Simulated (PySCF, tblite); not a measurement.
# C4H10GeO2Si: geometry, infrared bands and NMR shifts

Wanted: the infrared bands and NMR shifts of C4H10GeO2Si (`O=C1OC[C@@H]([CH2][GeH3])[SiH2]1`), by calculation.

Computed with tblite 0.8.0 and PySCF 2.14.0, with density-fitted response routines of our own, on a single molecule in the gas phase. Atoms count from 0, in the outputs and in this text.

## Step 1: The molecule as given

18 atoms, charge 0, multiplicity 1; geometry from: force field or distance geometry start.

Bonds of the start (Å): O0–C1 1.26, C1–O2 1.38, O2–C3 1.40, C3–C4 1.53, C4–C5 1.50, C5–Ge6 1.94, C4–Si7 1.88, Si7–C1 1.88, C3–H8 1.11, C3–H9 1.09, C4–H10 1.10, C5–H11 1.12, C5–H12 1.11, Ge6–H13 1.56, Ge6–H14 1.57, Ge6–H15 1.55, Si7–H16 1.44, Si7–H17 1.43.

## Step 2: Geometry optimisation with GFN2-xTB

The job: settings as JSON, then the geometry in Å.

```
{"job": {"kind": "relax", "xc": "GFN2-xTB", "basis": "xTB"}, "charge": 0, "multiplicity": 1}
O     -3.329200    -1.736500     0.926700
C     -2.439800    -1.165400     0.248600
O     -2.535100    -0.373400    -0.874100
C     -1.546100     0.612000    -0.938600
C     -0.188000    -0.096700    -0.884000
C      0.795800     0.975500    -0.527800
Ge     2.626000     0.341400    -0.412500
Si    -0.588100    -1.214800     0.577900
H     -1.567300     1.207800     0.003100
H     -1.632900     1.283000    -1.787300
H      0.037600    -0.661400    -1.798900
H      0.493900     1.521200     0.401300
H      0.773800     1.728200    -1.339600
H      3.159800    -0.205800    -1.775700
H      3.505600     1.608900    -0.107900
H      2.860100    -0.639300     0.759200
H     -0.116300    -2.567900     0.402100
H     -0.318400    -0.610600     1.851100
```

The run is started by

```
OMP_NUM_THREADS=1 python probes_run.py task.json out
```

The driver reads the jobs from task.json and runs them one after another.

The log of the run:

```text
step      E/eV     max force
  0    -691.01351    4.263
  1    -691.26472    4.319
  2    -691.46586    0.924
  3    -691.58973    0.903
  4    -691.65587    0.808
  5    -691.69009    0.477
  6    -691.72359    0.451
  7    -691.75083    0.510
  8    -691.77537    0.422
  9    -691.79757    0.434
 10    -691.82190    0.440
 11    -691.84291    0.444
 12    -691.85948    0.354
 13    -691.87113    0.254
 14    -691.87963    0.202
 15    -691.88640    0.209
 16    -691.89221    0.179
 17    -691.89798    0.175
 18    -691.90357    0.176
 19    -691.90774    0.152
 20    -691.91048    0.144
 21    -691.91262    0.103
 22    -691.91448    0.120
 23    -691.91599    0.092
 24    -691.91718    0.091
 25    -691.91818    0.078
 26    -691.91912    0.071
 27    -691.91997    0.060
 28    -691.92071    0.064
 29    -691.92143    0.076
 30    -691.92211    0.065
 31    -691.92273    0.068
 32    -691.92329    0.071
 33    -691.92388    0.066
 34    -691.92464    0.066
 35    -691.92562    0.094
 36    -691.92660    0.090
 37    -691.92730    0.059
 38    -691.92778    0.056
 39    -691.92822    0.049
 40    -691.92867    0.056
 41    -691.92906    0.043
 42    -691.92933    0.037
 43    -691.92956    0.047
 44    -691.92982    0.057
 45    -691.93016    0.053
 46    -691.93050    0.042
 47    -691.93074    0.037
 48    -691.93089    0.024
 49    -691.93100    0.023
 50    -691.93112    0.027
 51    -691.93123    0.026
 52    -691.93134    0.029
 53    -691.93143    0.027
 54    -691.93154    0.025
 55    -691.93166    0.031
 56    -691.93176    0.025
 57    -691.93182    0.014
 58    -691.93185    0.013
 59    -691.93189    0.015
 60    -691.93192    0.011
 61    -691.93194    0.012
 62    -691.93196    0.012
 63    -691.93199    0.014
 64    -691.93202    0.016
 65    -691.93206    0.017
 66    -691.93210    0.016
 67    -691.93213    0.013
 68    -691.93216    0.018
 69    -691.93221    0.026
 70    -691.93226    0.026
 71    -691.93231    0.017
 72    -691.93235    0.018
 73    -691.93238    0.019
 74    -691.93243    0.026
 75    -691.93249    0.024
 76    -691.93254    0.015
 77    -691.93258    0.015
 78    -691.93262    0.021
 79    -691.93266    0.025
 80    -691.93272    0.025
 81    -691.93277    0.019
 82    -691.93283    0.020
 83    -691.93291    0.035
 84    -691.93300    0.036
 85    -691.93308    0.021
 86    -691.93312    0.016
 87    -691.93316    0.019
 88    -691.93320    0.025
 89    -691.93325    0.023
 90    -691.93328    0.011
 91    -691.93330    0.011
 92    -691.93331    0.012
 93    -691.93332    0.016
 94    -691.93334    0.013
 95    -691.93336    0.009
```

Relaxation path: (not every step is listed)

| step | energy from step 0 (eV) | largest force (eV/Å) |
| --- | --- | --- |
| 0 | 0.0000 | 4.2625 |
| 1 | -0.2512 | 4.3188 |
| 2 | -0.4524 | 0.9238 |
| 3 | -0.5762 | 0.9028 |
| 4 | -0.6424 | 0.8083 |
| 5 | -0.6766 | 0.4774 |
| 6 | -0.7101 | 0.4515 |
| 7 | -0.7373 | 0.5103 |
| 8 | -0.7619 | 0.4222 |
| 16 | -0.8787 | 0.1789 |
| 24 | -0.9037 | 0.0905 |
| 32 | -0.9098 | 0.0711 |
| 40 | -0.9152 | 0.0557 |
| 48 | -0.9174 | 0.0242 |
| 56 | -0.9183 | 0.0249 |
| 64 | -0.9185 | 0.0163 |
| 72 | -0.9188 | 0.0177 |
| 80 | -0.9192 | 0.0249 |
| 88 | -0.9197 | 0.0250 |
| 90 | -0.9198 | 0.0112 |
| 91 | -0.9198 | 0.0106 |
| 92 | -0.9198 | 0.0119 |
| 93 | -0.9198 | 0.0162 |
| 94 | -0.9198 | 0.0125 |
| 95 | -0.9198 | 0.0086 |

Distances of close pairs at the start and the end, largest changes first:

| bond | before (Å) | after (Å) | change (Å) |
| --- | --- | --- | --- |
| Ge6–H14 | 1.573 | 1.495 | -0.077 |
| Ge6–H13 | 1.563 | 1.494 | -0.069 |
| O0–C1 | 1.256 | 1.202 | -0.054 |
| Ge6–H15 | 1.546 | 1.493 | -0.052 |
| C1–Si7 | 1.881 | 1.927 | +0.046 |
| C1–O2 | 1.377 | 1.344 | -0.033 |
| C5–Ge6 | 1.940 | 1.971 | +0.030 |
| Si7–H17 | 1.435 | 1.464 | +0.029 |

The next job starts from the end point, and lists it.

## Step 3: Harmonic vibrations with GFN2-xTB

The job: settings as JSON, then the geometry in Å.

```
{"job": {"kind": "ir", "xc": "GFN2-xTB", "basis": "xTB"}, "charge": 0, "multiplicity": 1}
O     -3.239751    -2.027402     0.540709
C     -2.391833    -1.248520     0.195525
O     -2.678131    -0.244881    -0.651017
C     -1.625468     0.674096    -0.906464
C     -0.237731     0.037648    -0.739362
C      0.837958     1.088276    -0.504443
Ge     2.648876     0.315950    -0.415317
Si    -0.519375    -1.238089     0.651557
H     -1.733799     1.517142    -0.211167
H     -1.792780     1.045676    -1.921260
H     -0.000908    -0.497925    -1.666650
H      0.635149     1.628198     0.423037
H      0.817846     1.829743    -1.309312
H      2.978170    -0.436333    -1.663417
H      3.676521     1.389946    -0.251644
H      2.784896    -0.630008     0.732176
H      0.133380    -2.523693     0.435732
H     -0.301777    -0.673507     1.984900
```

The log of the run:

```text
mode    cm-1     km/mol
  1      52.8      6.13
  2      63.6      2.02
  3     109.3      0.49
  4     128.3      0.04
  5     186.1      0.63
  6     229.2      2.29
  7     301.4      4.16
  8     347.6     10.13
  9     390.9     18.48
 10     406.5     22.83
 11     461.2     36.05
 12     483.3     37.16
 13     515.2     79.51
 14     575.8      7.60
 15     589.9     25.46
 16     619.6     88.81
 17     650.9    126.13
 18     665.3     20.48
 19     716.4     71.90
 20     749.8    129.74
 21     780.3    424.96
 22     794.8     90.81
 23     863.3    111.63
 24     865.4     66.30
 25     961.2     11.51
 26    1012.4     11.22
 27    1059.9     59.67
 28    1070.4     32.43
 29    1096.2    127.17
 30    1128.8     73.86
 31    1185.7     35.26
 32    1220.6     33.11
 33    1267.2      1.70
 34    1294.5      8.08
 35    1330.7     14.04
 36    1467.4      1.49
 37    1485.0      2.40
 38    1758.9    428.52
 39    1994.1    127.68
 40    2079.5    440.96
 41    2086.4    423.31
 42    2263.3    237.96
 43    2318.3    247.94
 44    2896.9      5.94
 45    2906.7     61.88
 46    2922.6     49.27
 47    2954.2     34.55
 48    2960.9     25.52
```

Which atoms move in the most intense modes:

| cm⁻¹ | km/mol | atoms |
| --- | --- | --- |
| 750 | 129.7 | H17 42 %, H16 40 % |
| 780 | 425.0 | H14 31 %, H13 30 %, H15 28 % |
| 1759 | 428.5 | C1 61 %, O0 39 % |
| 1994 | 127.7 | H14 40 %, H13 31 %, H15 29 % |
| 2080 | 441.0 | H14 57 %, H13 32 % |
| 2086 | 423.3 | H15 60 %, H13 36 % |
| 2263 | 238.0 | H17 97 % |
| 2318 | 247.9 | H16 97 % |

## Step 4: NMR shieldings: PBE0/pcSseg-1

Same as in step 3 but for these lines:

```diff
@@ -1,2 +1,2 @@
-{"job": {"kind": "ir", "xc": "GFN2-xTB", "basis": "xTB"}, "charge": 0, "multiplicity": 1}
+{"job": {"kind": "nmr", "xc": "PBE0", "basis": "pcSseg-1"}, "charge": 0, "multiplicity": 1}
 O     -3.239751    -2.027402     0.540709
```

With the program's defaults for keys left out, this is: GIAO PBE0/pcSseg-1 NMR shielding, non-relativistic, gas phase.

The log of the run:

```text
coarse grid: 69632 points
cycle   1  E = -2674.1845889919  dE =  4.501e-01  |g| = 1.213e+00  |ddm| = 3.947e+00
cycle   2  E = -2673.7444297127  dE =  4.402e-01  |g| = 1.903e+00  |ddm| = 1.850e+00
cycle   3  E = -2674.3354574286  dE = -5.910e-01  |g| = 4.663e-01  |ddm| = 1.449e+00
cycle   4  E = -2674.3717598178  dE = -3.630e-02  |g| = 1.263e-01  |ddm| = 3.437e-01
cycle   5  E = -2674.3741123232  dE = -2.353e-03  |g| = 4.839e-02  |ddm| = 1.053e-01
cycle   6  E = -2674.3744729627  dE = -3.606e-04  |g| = 9.022e-03  |ddm| = 3.292e-02
cycle   7  E = -2674.3744852645  dE = -1.230e-05  |g| = 2.707e-03  |ddm| = 8.549e-03
cycle   8  E = -2674.3744870301  dE = -1.766e-06  |g| = 7.628e-04  |ddm| = 3.041e-03
final grid: 145936 points
cycle   9  E = -2674.3746011713  dE =  1.685e-07  |g| = 1.338e-03  |ddm| = 2.279e-03
cycle  10  E = -2674.3746001416  dE =  1.030e-06  |g| = 2.719e-03  |ddm| = 2.580e-03
cycle  11  E = -2674.3746015029  dE = -1.361e-06  |g| = 2.619e-04  |ddm| = 1.698e-03
cycle  12  E = -2674.3746015172  dE = -1.431e-08  |g| = 1.902e-05  |ddm| = 2.254e-04
cycle  13  E = -2674.3746015173  dE = -5.730e-11  |g| = 9.050e-06  |ddm| = 2.193e-05
converged SCF energy = -2674.3746015173

GIAO shielding tensors (ppm)
atom      isotropic    diamagn.    paramagn.     s11        s22        s33       span
  0 O     -215.749     396.269    -612.018   -650.534   -274.353    277.639    928.174
  1 C       -0.828     257.029    -257.857    -92.301     36.982     52.836    145.137
  2 O       60.326     396.825    -336.499   -215.491    166.920    229.548    445.038
  3 C      110.091     247.894    -137.803     73.204    101.569    155.500     82.295
  4 C      158.076     255.694     -97.619    135.294    159.551    179.382     44.088
  5 C      174.624     248.990     -74.366    163.693    170.179    190.000     26.307
  6 Ge    1560.446    2755.095   -1194.649   1485.582   1508.317   1687.439    201.858
  7 Si     415.631     881.454    -465.824    353.834    423.399    469.659    115.826
  8 H       27.781      31.331      -3.550     23.232     29.127     30.985      7.753
  9 H       26.919      30.020      -3.100     22.618     26.888     31.252      8.635
 10 H       29.730      33.874      -4.144     25.225     30.250     33.715      8.489
 11 H       30.801      31.879      -1.078     26.023     29.738     36.642     10.619
 12 H       30.524      30.844      -0.320     24.479     29.588     37.504     13.025
 13 H       28.238      29.234      -0.996     21.677     23.365     39.673     17.996
 14 H       28.031      28.392      -0.361     21.196     22.269     40.629     19.433
 15 H       28.307      29.255      -0.948     21.219     24.500     39.201     17.982
 16 H       27.584      29.888      -2.304     23.795     25.939     33.018      9.222
 17 H       27.727      29.953      -2.225     24.410     26.426     32.346      7.936
```

Run time: 52 s. Hardware: 1 thread of Arm Neoverse V1, shared host; peak memory 1.1 GiB.

Shifts follow as δ = σ(reference) − σ, with reference shieldings (ppm) from runs at the same level and on the same kind of geometry: ¹H TMS 31.72, ¹³C TMS 186.9, ²⁹Si TMS 349.2, ¹⁷O H2O 336.1, ⁷³Ge GeMe4 1331. The references are single molecules in the gas phase, so shifts against H2O, NH3, PH3, H3PO4 or CFCl3 are not on the usual liquid scales and can be off by tens of ppm. Atoms listed in one row are averaged.

| atoms | environment | σ (ppm) | δ (ppm) |
| --- | --- | --- | --- |
| C1 | carbonyl carbon | -0.8 | 187.8 |
| C3 | sp3 CH2 bonded to O | 110.1 | 76.8 |
| C4 | sp3 CH bonded to Si | 158.1 | 28.8 |
| C5 | sp3 CH2 bonded to Ge | 174.6 | 12.3 |
| H9 | hydrogen on an sp3 CH2 bonded to O | 26.92 | 4.80 |
| H16 | hydrogen on a silicon bonded to 2 C, in a 5-membered ring | 27.58 | 4.13 |
| H17 | hydrogen on a silicon bonded to 2 C, in a 5-membered ring | 27.73 | 3.99 |
| H8 | hydrogen on an sp3 CH2 bonded to O | 27.78 | 3.94 |
| H13, H14, H15 | hydrogen on a germanium bonded to C | 28.19 | 3.53 |
| H10 | hydrogen on an sp3 CH bonded to Si | 29.73 | 1.99 |
| H12 | hydrogen on an sp3 CH2 bonded to Ge | 30.52 | 1.19 |
| H11 | hydrogen on an sp3 CH2 bonded to Ge | 30.80 | 0.92 |
| O0 | ester carbonyl oxygen | -215.7 | 551.8 |
| O2 | ester alkoxy oxygen | 60.3 | 275.8 |
| Ge6 | germanium bonded to C, 3 H | 1560 | -229 |
| Si7 | silicon bonded to 2 C, 2 H, in a 5-membered ring | 415.6 | -66.5 |

The run also stored atomic charges by several schemes (e):

| atoms | Mulliken | IAO | Hirshfeld | ESP fit |
| --- | --- | --- | --- | --- |
| O0 | -0.37 | -0.42 | -0.27 | -0.49 |
| C1 | 0.23 | 0.28 | 0.11 | 0.53 |
| O2 | -0.42 | -0.33 | -0.11 | -0.35 |
| C3 | 0.18 | -0.06 | 0.01 | 0.01 |
| C4 | -0.64 | -0.39 | -0.12 | -0.01 |
| C5 | -0.44 | -0.49 | -0.15 | -0.32 |
| Ge6 | 0.23 | 0.48 | 0.31 | 0.29 |
| Si7 | 0.61 | 0.65 | 0.34 | 0.22 |

Mayer bond orders: O0–C1 1.97, C1–O2 1.03, O2–C3 0.87, C3–C4 0.99, C4–C5 1.00, C5–Ge6 0.93, C4–Si7 0.87, Si7–C1 0.85.

Ring of atoms C1, O2, C3, C4, Si7: NICS(0) -3.2, NICS(1) -2.7, NICS(1)zz -1.4 ppm (means of both faces).

## Step 5: Outcome

```
                                                              quantity                                               value
                             strongest single infrared mode (GFN2-xTB)                               2080 cm⁻¹, 441 km/mol
                                          zero-point energy (GFN2-xTB)                                       77.6 kcal/mol
                                ¹³C shifts against TMS (PBE0/pcSseg-1)                         187.8, 76.8, 28.8, 12.3 ppm
¹H shifts against TMS (PBE0/pcSseg-1, means over atoms taken as alike)  4.80, 4.13, 3.99, 3.94, 3.53, 1.99, 1.19, 0.92 ppm
                                ¹⁷O shifts against H2O (PBE0/pcSseg-1)                                    551.8, 275.8 ppm
                             ⁷³Ge shifts against GeMe4 (PBE0/pcSseg-1)                                            -229 ppm
                               ²⁹Si shifts against TMS (PBE0/pcSseg-1)                                           -66.5 ppm
```

**Reading.** Over 95 steps the energy fell by 0.920 eV; of the close pairs, Ge6–H14 changed most, 1.573 to 1.495 Å. No mode is imaginary among the 48: a minimum at this level. The strongest single mode, at 2080 cm⁻¹, moves mainly H14 and H13. GFN2-xTB is a fitted tight-binding method: band positions and strengths are rough. Its intensities can rank the bands wrongly. At PBE0/pcSseg-1: The widest tensor belongs to O0: span 928 ppm, with a paramagnetic part of -612 ppm. Spin-orbit coupling is left out, which matters for shieldings and couplings at and beside the heavy atoms.
